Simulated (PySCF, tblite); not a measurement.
# C5H13AsGeN+: geometry, infrared bands and NMR shifts

What infrared bands and NMR shifts should C5H13AsGeN+ (`C=[N][Ge@@H]([AsH3+])[CH]1CCC1`) show?

Computed with tblite 0.8.0 and PySCF 2.14.0, with density-fitted response routines of our own, on a single molecule in the gas phase. Atoms count from 0, in the outputs and in this text.

### 1 The molecule as given

21 atoms, charge 1, multiplicity 1; geometry from: force field or distance geometry start.

Bonds of the start (Å): C0–N1 1.26, N1–Ge2 1.87, Ge2–As3 2.39, Ge2–C4 1.90, C4–C5 1.52, C5–C6 1.54, C6–C7 1.54, C7–C4 1.52, C0–H8 1.08, C0–H9 1.08, Ge2–H10 1.55, As3–H11 1.56, As3–H12 1.58, As3–H13 1.57, C4–H14 1.11, C5–H15 1.09, C5–H16 1.11, C6–H17 1.12, C6–H18 1.09, C7–H19 1.11, C7–H20 1.10.

### 2 Relaxing the molecule with GFN2-xTB

What the job is given:

```
{"job": {"kind": "relax", "xc": "GFN2-xTB", "basis": "xTB"}, "charge": 1, "multiplicity": 1}
C     -2.029400     2.738600    -0.484800
N     -1.894400     1.561100    -0.913200
Ge    -1.123600     0.310500     0.244400
As    -2.043100    -1.855800    -0.145000
C      0.770300     0.400200     0.062500
C      1.403200    -0.590200    -0.897900
C      2.635300    -0.446400     0.011200
C      1.600100    -0.274400     1.136100
H     -2.476700     3.459500    -1.158600
H     -1.763800     3.099600     0.499900
H     -1.477700     0.691700     1.709700
H     -1.120800    -2.765100    -1.010500
H     -3.449900    -1.705200    -0.841300
H     -2.326600    -2.485900     1.265300
H      1.133700     1.433200    -0.143500
H      1.566500    -0.209400    -1.907600
H      0.961700    -1.602600    -0.810100
H      3.182100     0.518700    -0.116700
H      3.261900    -1.336100     0.108300
H      1.272300    -1.293500     1.424000
H      1.909800     0.368500     1.967400
```

On the command line:

```console
OMP_NUM_THREADS=1 python probes_run.py task.json out
```

One launch serves the whole session: the jobs run in the order shown.

What it wrote:

```text
step      E/eV     max force
  0    -653.51981    1.835
  1    -653.74914    1.199
  2    -654.05217    0.763
  3    -654.14056    0.981
  4    -654.27178    0.888
  5    -654.32885    0.665
  6    -654.37178    0.516
  7    -654.40133    0.566
  8    -654.43952    0.600
  9    -654.46308    0.422
 10    -654.48905    0.341
 11    -654.51797    0.398
 12    -654.55082    0.470
 13    -654.58147    0.447
 14    -654.60343    0.323
 15    -654.61926    0.260
 16    -654.63350    0.282
 17    -654.64760    0.283
 18    -654.66327    0.395
 19    -654.67814    0.379
 20    -654.69040    0.259
 21    -654.70097    0.333
 22    -654.70990    0.310
 23    -654.71670    0.193
 24    -654.72196    0.152
 25    -654.72671    0.213
 26    -654.73218    0.234
 27    -654.73921    0.202
 28    -654.74731    0.223
 29    -654.75606    0.317
 30    -654.76546    0.248
 31    -654.77445    0.611
 32    -654.78576    0.244
 33    -654.79763    0.201
 34    -654.80325    0.251
 35    -654.81046    0.247
 36    -654.81547    0.170
 37    -654.81892    0.108
 38    -654.82139    0.121
 39    -654.82411    0.144
 40    -654.82667    0.119
 41    -654.82888    0.118
 42    -654.83105    0.100
 43    -654.83383    0.145
 44    -654.83756    0.190
 45    -654.84187    0.164
 46    -654.84607    0.168
 47    -654.84995    0.140
 48    -654.85402    0.149
 49    -654.85836    0.178
 50    -654.86316    0.212
 51    -654.86787    0.173
 52    -654.87219    0.112
 53    -654.87409    0.109
 54    -654.87646    0.125
 55    -654.87813    0.135
 56    -654.88046    0.130
 57    -654.88293    0.153
 58    -654.88517    0.113
 59    -654.88683    0.095
 60    -654.88822    0.078
 61    -654.88968    0.086
 62    -654.89152    0.111
 63    -654.89381    0.107
 64    -654.89620    0.122
 65    -654.89881    0.130
 66    -654.90185    0.144
 67    -654.90563    0.174
 68    -654.90978    0.159
 69    -654.90918    0.358
 70    -654.91502    0.113
 71    -654.91651    0.092
 72    -654.91937    0.082
 73    -654.92146    0.105
 74    -654.92571    0.119
 75    -654.92905    0.158
 76    -654.93128    0.133
 77    -654.93299    0.133
 78    -654.93501    0.157
 79    -654.93833    0.138
 80    -654.93960    0.094
 81    -654.94131    0.111
 82    -654.94324    0.129
 83    -654.94593    0.118
 84    -654.94833    0.112
 85    -654.95020    0.092
 86    -654.95112    0.122
 87    -654.95226    0.091
 88    -654.95355    0.083
 89    -654.95667    0.108
 90    -654.95888    0.119
 91    -654.96100    0.088
 92    -654.96253    0.074
 93    -654.96352    0.060
 94    -654.96415    0.074
 95    -654.96479    0.060
 96    -654.96543    0.052
 97    -654.96606    0.038
 98    -654.96635    0.040
 99    -654.96666    0.042
100    -654.96698    0.046
101    -654.96738    0.050
102    -654.96778    0.044
103    -654.96808    0.050
104    -654.96831    0.035
105    -654.96857    0.046
106    -654.96903    0.051
107    -654.96979    0.065
108    -654.97090    0.081
109    -654.97233    0.083
110    -654.97400    0.094
111    -654.97572    0.102
112    -654.97724    0.090
113    -654.97857    0.075
114    -654.97965    0.074
115    -654.98048    0.064
116    -654.98127    0.071
117    -654.98214    0.090
118    -654.98311    0.083
119    -654.98424    0.061
120    -654.98569    0.080
121    -654.98760    0.095
122    -654.98979    0.105
123    -654.99175    0.141
124    -654.99238    0.141
125    -654.99465    0.101
126    -654.99605    0.087
127    -654.99892    0.070
128    -655.00118    0.088
129    -655.00335    0.109
130    -655.00494    0.078
131    -655.00646    0.060
132    -655.00730    0.055
133    -655.00822    0.054
134    -655.00898    0.050
135    -655.00969    0.048
136    -655.01035    0.056
137    -655.01101    0.067
138    -655.01162    0.063
139    -655.01217    0.049
140    -655.01263    0.045
141    -655.01302    0.041
142    -655.01339    0.042
143    -655.01393    0.058
144    -655.01470    0.072
145    -655.01565    0.069
146    -655.01658    0.063
147    -655.01746    0.063
148    -655.01852    0.073
149    -655.02010    0.093
150    -655.02248    0.097
151    -655.02544    0.148
152    -655.02592    0.192
153    -655.03003    0.133
154    -655.03191    0.133
155    -655.03495    0.086
156    -655.03665    0.088
157    -655.03900    0.123
158    -655.04052    0.104
159    -655.04217    0.073
160    -655.04352    0.090
161    -655.04468    0.128
162    -655.04593    0.099
163    -655.04785    0.099
164    -655.04943    0.093
165    -655.05080    0.088
166    -655.05149    0.063
167    -655.05212    0.055
168    -655.05273    0.052
169    -655.05328    0.073
170    -655.05364    0.033
171    -655.05394    0.037
172    -655.05425    0.034
173    -655.05454    0.042
174    -655.05484    0.045
175    -655.05511    0.038
176    -655.05532    0.030
177    -655.05549    0.029
178    -655.05562    0.021
179    -655.05574    0.026
180    -655.05589    0.027
181    -655.05609    0.040
182    -655.05635    0.048
183    -655.05661    0.037
184    -655.05677    0.021
185    -655.05685    0.016
186    -655.05690    0.014
187    -655.05695    0.015
188    -655.05700    0.015
189    -655.05706    0.012
190    -655.05710    0.014
191    -655.05713    0.014
192    -655.05717    0.013
193    -655.05721    0.014
194    -655.05725    0.014
195    -655.05729    0.013
196    -655.05732    0.013
197    -655.05736    0.016
198    -655.05739    0.016
199    -655.05742    0.013
200    -655.05746    0.010
201    -655.05749    0.011
202    -655.05754    0.013
203    -655.05760    0.019
204    -655.05767    0.023
205    -655.05775    0.021
206    -655.05783    0.017
207    -655.05790    0.016
208    -655.05796    0.016
209    -655.05800    0.017
210    -655.05803    0.012
211    -655.05805    0.009
```

Relaxation path: (not every step is listed)

```tsv
step	energy from step 0 (eV)	largest force (eV/Å)
0	0.0000	1.8354
1	-0.2293	1.1995
2	-0.5324	0.7634
3	-0.6208	0.9811
4	-0.7520	0.8879
5	-0.8090	0.6653
6	-0.8520	0.5158
7	-0.8815	0.5662
8	-0.9197	0.6002
27	-1.2194	0.2023
46	-1.3263	0.1679
65	-1.3790	0.1300
84	-1.4285	0.1117
103	-1.4483	0.0499
122	-1.4700	0.1048
141	-1.4932	0.0414
160	-1.5237	0.0905
179	-1.5359	0.0256
198	-1.5376	0.0165
206	-1.5380	0.0172
207	-1.5381	0.0156
208	-1.5381	0.0160
209	-1.5382	0.0173
210	-1.5382	0.0121
211	-1.5382	0.0092
```

Distances of close pairs at the start and the end, largest changes first:

```tsv
bond	before (Å)	after (Å)	change (Å)
Ge2–As3	2.385	2.580	+0.195
Ge2–C4	1.905	2.047	+0.142
As3–H12	1.577	1.470	-0.107
As3–H13	1.570	1.475	-0.095
As3–H11	1.558	1.483	-0.074
N1–Ge2	1.870	1.825	-0.045
C6–H17	1.117	1.087	-0.030
Ge2–H10	1.555	1.529	-0.026
```

The next job starts from the end point, and lists it.

### 3 Harmonic vibrations with GFN2-xTB

What the job is given:

```
{"job": {"kind": "ir", "xc": "GFN2-xTB", "basis": "xTB"}, "charge": 1, "multiplicity": 1}
C     -2.596994     2.493907    -0.911737
N     -2.327797     1.478359    -0.225217
Ge    -0.896046     0.866299     0.727268
As    -1.504802    -1.557166     0.084876
C      1.121152     0.693067     0.426670
C      1.524802     0.095075    -0.924715
C      2.214718    -1.062260    -0.186358
C      1.703672    -0.520011     1.157059
H     -3.589899     2.572159    -1.348694
H     -1.914999     3.320091    -1.109900
H     -1.444532     0.771907     2.151300
H     -0.669324    -2.576505    -0.595720
H     -2.679176    -1.681249    -0.790883
H     -1.989943    -2.453458     1.151184
H      1.600262     1.640574     0.666369
H      2.180553     0.722955    -1.523096
H      0.683419    -0.229084    -1.551554
H      3.297663    -1.047165    -0.274122
H      1.852633    -2.057673    -0.448019
H      0.955861    -1.170535     1.633862
H      2.469855    -0.282343     1.890956
```

What it wrote:

```text
mode    cm-1     km/mol
  1     -20.8      0.14
  2      40.0      0.71
  3      78.4      1.80
  4      83.2      1.28
  5      90.9      2.05
  6     114.5      3.53
  7     139.8     31.36
  8     149.2      8.86
  9     232.7      3.78
 10     234.8      0.21
 11     266.3      9.82
 12     284.9      6.00
 13     296.4     34.38
 14     438.5     13.49
 15     452.0     22.06
 16     489.6     21.83
 17     542.9    140.15
 18     646.5    154.73
 19     742.4      3.63
 20     787.4      3.05
 21     802.3      3.50
 22     865.8    416.71
 23     961.4     64.60
 24     972.8     53.28
 25     975.6      1.31
 26     985.3      1.94
 27    1003.3      5.54
 28    1004.9     13.75
 29    1037.0      0.67
 30    1063.6      3.24
 31    1080.7      0.30
 32    1107.3      3.59
 33    1145.2      4.82
 34    1169.9      0.22
 35    1179.2      6.57
 36    1197.1      4.10
 37    1237.1      0.52
 38    1253.9      4.47
 39    1254.5      4.78
 40    1408.6     10.29
 41    1440.9      9.27
 42    1446.3      3.29
 43    1467.9      5.19
 44    1705.2     72.68
 45    1799.8    289.05
 46    2026.9    276.64
 47    2094.7    245.85
 48    2132.6    209.14
 49    2851.1     46.30
 50    2875.8     38.14
 51    2943.6     19.35
 52    2972.9     11.69
 53    2973.2     22.98
 54    2987.3      0.70
 55    3025.8      2.93
 56    3027.6      9.58
 57    3043.4      7.90
```

The strongest bands and the atoms that carry them (share of the mass-weighted mode):

```tsv
cm⁻¹	km/mol	atoms
543	140.2	H10 81 %
646	154.7	H10 72 %
866	416.7	H12 33 %, H11 30 %, H13 29 %
1705	72.7	C0 51 %, N1 46 %
1800	289.1	H10 98 %
2027	276.6	H11 98 %
2095	245.8	H13 98 %
2133	209.1	H12 98 %
```

### 4 Shielding tensors: PBE0/pcSseg-1

Same as in step 3 but for these lines:

```diff
@@ -1,2 +1,2 @@
-{"job": {"kind": "ir", "xc": "GFN2-xTB", "basis": "xTB"}, "charge": 1, "multiplicity": 1}
+{"job": {"kind": "nmr", "xc": "PBE0", "basis": "pcSseg-1"}, "charge": 1, "multiplicity": 1}
 C     -2.596994     2.493907    -0.911737
```

With the program's defaults for keys left out, this is: GIAO PBE0/pcSseg-1 NMR shielding, non-relativistic, gas phase.

What it wrote:

```text
coarse grid: 77904 points
cycle   1  E = -4564.2203795378  dE = -4.180e-01  |g| = 1.208e+00  |ddm| = 4.298e+00
cycle   2  E = -4564.1205762871  dE =  9.980e-02  |g| = 1.308e+00  |ddm| = 1.591e+00
cycle   3  E = -4564.3251034327  dE = -2.045e-01  |g| = 2.679e-01  |ddm| = 1.105e+00
cycle   4  E = -4564.3367269506  dE = -1.162e-02  |g| = 1.273e-01  |ddm| = 2.449e-01
cycle   5  E = -4564.3398006652  dE = -3.074e-03  |g| = 2.881e-02  |ddm| = 1.065e-01
cycle   6  E = -4564.3399889531  dE = -1.883e-04  |g| = 4.869e-03  |ddm| = 2.608e-02
cycle   7  E = -4564.3399931150  dE = -4.162e-06  |g| = 1.484e-03  |ddm| = 5.265e-03
final grid: 162984 points
cycle   8  E = -4564.3400053991  dE =  4.156e-07  |g| = 2.038e-03  |ddm| = 4.533e-03
cycle   9  E = -4564.3400041085  dE =  1.291e-06  |g| = 3.033e-03  |ddm| = 5.064e-03
cycle  10  E = -4564.3400065302  dE = -2.422e-06  |g| = 1.692e-04  |ddm| = 2.963e-03
cycle  11  E = -4564.3400065371  dE = -6.907e-09  |g| = 3.257e-05  |ddm| = 2.090e-04
cycle  12  E = -4564.3400065373  dE = -1.946e-10  |g| = 7.719e-06  |ddm| = 3.058e-05
converged SCF energy = -4564.3400065373

GIAO shielding tensors (ppm)
atom      isotropic    diamagn.    paramagn.     s11        s22        s33       span
  0 C       -0.036     252.735    -252.771    -91.806    -38.364    130.062    221.868
  1 N     -138.551     332.409    -470.960   -455.948   -132.281    172.576    628.523
  2 Ge    1237.903    2755.698   -1517.795    977.421   1322.983   1413.304    435.883
  3 As    1759.275    2877.661   -1118.386   1692.213   1772.048   1813.562    121.349
  4 C      140.469     255.767    -115.298    114.812    140.753    165.843     51.031
  5 C      157.940     250.680     -92.740    143.032    149.651    181.138     38.106
  6 C      164.631     253.199     -88.568    148.730    164.002    181.160     32.430
  7 C      158.360     253.045     -94.685    139.841    154.362    180.878     41.036
  8 H       22.599      26.292      -3.693     21.053     21.786     24.957      3.904
  9 H       23.020      29.870      -6.850     20.292     21.129     27.639      7.346
 10 H       24.636      27.714      -3.078     18.283     20.628     34.998     16.716
 11 H       26.693      28.954      -2.261     18.763     21.865     39.452     20.689
 12 H       27.487      28.247      -0.760     20.104     20.775     41.582     21.478
 13 H       26.953      27.702      -0.748     19.877     20.480     40.503     20.625
 14 H       27.781      31.953      -4.172     24.066     26.891     32.385      8.319
 15 H       28.533      30.493      -1.960     24.918     25.656     35.025     10.106
 16 H       29.368      32.948      -3.580     25.877     29.763     32.465      6.588
 17 H       28.793      29.075      -0.283     25.266     25.447     35.665     10.399
 18 H       29.368      30.984      -1.616     24.855     28.551     34.698      9.843
 19 H       29.798      32.155      -2.357     26.182     30.575     32.637      6.455
 20 H       28.604      29.702      -1.098     24.812     25.566     35.433     10.621
```

Run time: 57 s. Hardware: 1 thread of Arm Neoverse V2, shared host; peak memory 1.1 GiB.

Shifts follow as δ = σ(reference) − σ, with reference shieldings (ppm) from runs at the same level and on the same kind of geometry: 1H TMS 31.72, 13C TMS 186.9, 15N NH3 267.7, 73Ge GeMe4 1331, 75As AsH3 1989. The references are single molecules in the gas phase, so shifts against H2O, NH3, PH3, H3PO4 or CFCl3 are not on the usual liquid scales and can be off by tens of ppm. Shifts against hydride references such as AlH4− lie on their own scale. Atoms listed in one row are averaged.

```tsv
atoms	environment	σ (ppm)	δ (ppm)
C0	C=N carbon	0.0	187.0
C4	sp3 CH bonded to Ge	140.5	46.5
C5	sp3 CH2 in a ring	157.9	29.0
C7	sp3 CH2 in a ring	158.4	28.6
C6	sp3 CH2 in a ring	164.6	22.3
H8	hydrogen on a C=N carbon	22.60	9.12
H9	hydrogen on a C=N carbon	23.02	8.70
H10	hydrogen on a germanium bonded to C, As, N	24.64	7.08
H11, H12, H13	hydrogen on an arsenic bonded to Ge	27.04	4.67
H14	hydrogen on an sp3 CH bonded to Ge	27.78	3.94
H15	hydrogen on an sp3 CH2 in a ring	28.53	3.18
H20	hydrogen on an sp3 CH2 in a ring	28.60	3.11
H17	hydrogen on an sp3 CH2 in a ring	28.79	2.92
H18	hydrogen on an sp3 CH2 in a ring	29.37	2.35
H16	hydrogen on an sp3 CH2 in a ring	29.37	2.35
H19	hydrogen on an sp3 CH2 in a ring	29.80	1.92
N1	imine nitrogen	-138.6	406.3
Ge2	germanium bonded to C, As, N, H	1238	93
As3	arsenic bonded to Ge, 3 H	1759	229
```

Charges from the same density, by scheme (e):

```tsv
atoms	Mulliken	IAO	Hirshfeld	ESP fit
C0	0.10	-0.04	0.07	0.24
N1	-0.64	-0.47	-0.22	-0.51
Ge2	0.75	0.77	0.46	0.64
As3	-0.08	0.35	0.35	0.08
C4	-0.53	-0.31	-0.07	-0.18
C5	-0.15	-0.26	-0.07	-0.23
C6	-0.23	-0.26	-0.06	0.12
C7	-0.16	-0.25	-0.06	-0.23
```

Mayer bond orders: C0–N1 1.89, N1–Ge2 0.96, Ge2–As3 0.61, Ge2–C4 0.88, C4–C5 0.96, C5–C6 1.04, C6–C7 1.04, C7–C4 0.96.

Ring of atoms C4, C5, C6, C7: NICS(0) 1.7, NICS(1) 0.2, NICS(1)zz 2.2 ppm (means of both faces).

### 5 Outcome

| quantity | value |
| --- | --- |
| strongest single infrared mode (GFN2-xTB) | 866 cm⁻¹, 417 km/mol |
| zero-point energy (GFN2-xTB) | 98.1 kcal/mol |
| 13C shifts against TMS (PBE0/pcSseg-1) | 187.0, 46.5, 29.0, 28.6, 22.3 ppm |
| 1H shifts against TMS (PBE0/pcSseg-1, means over atoms taken as alike) | 9.12, 8.70, 7.08, 4.67, 3.94, 3.18, 3.11, 2.92, 2.35, 2.35, 1.92 ppm |
| 15N shifts against NH3 (PBE0/pcSseg-1) | 406.3 ppm |
| 73Ge shifts against GeMe4 (PBE0/pcSseg-1) | 93 ppm |
| 75As shifts against AsH3 (PBE0/pcSseg-1) | 229 ppm |

In words: Over 211 steps the energy fell by 1.538 eV; of the close pairs, Ge2–As3 changed most, 2.385 to 2.580 Å. The lowest mode is imaginary (21i cm⁻¹), so the xTB geometry is not a minimum. The strongest single mode, at 866 cm⁻¹, has its largest shares on H12, H11 and H13 (the list is cut at 3 atoms). Unscaled tight-binding wavenumbers are off by several per cent, some by more. Its intensities can rank the bands wrongly. At PBE0/pcSseg-1: Shielding is most anisotropic at N1 (span 629 ppm, paramagnetic term -471 ppm). Spin-orbit coupling is left out, which matters for shieldings and couplings at and beside the heavy atoms.
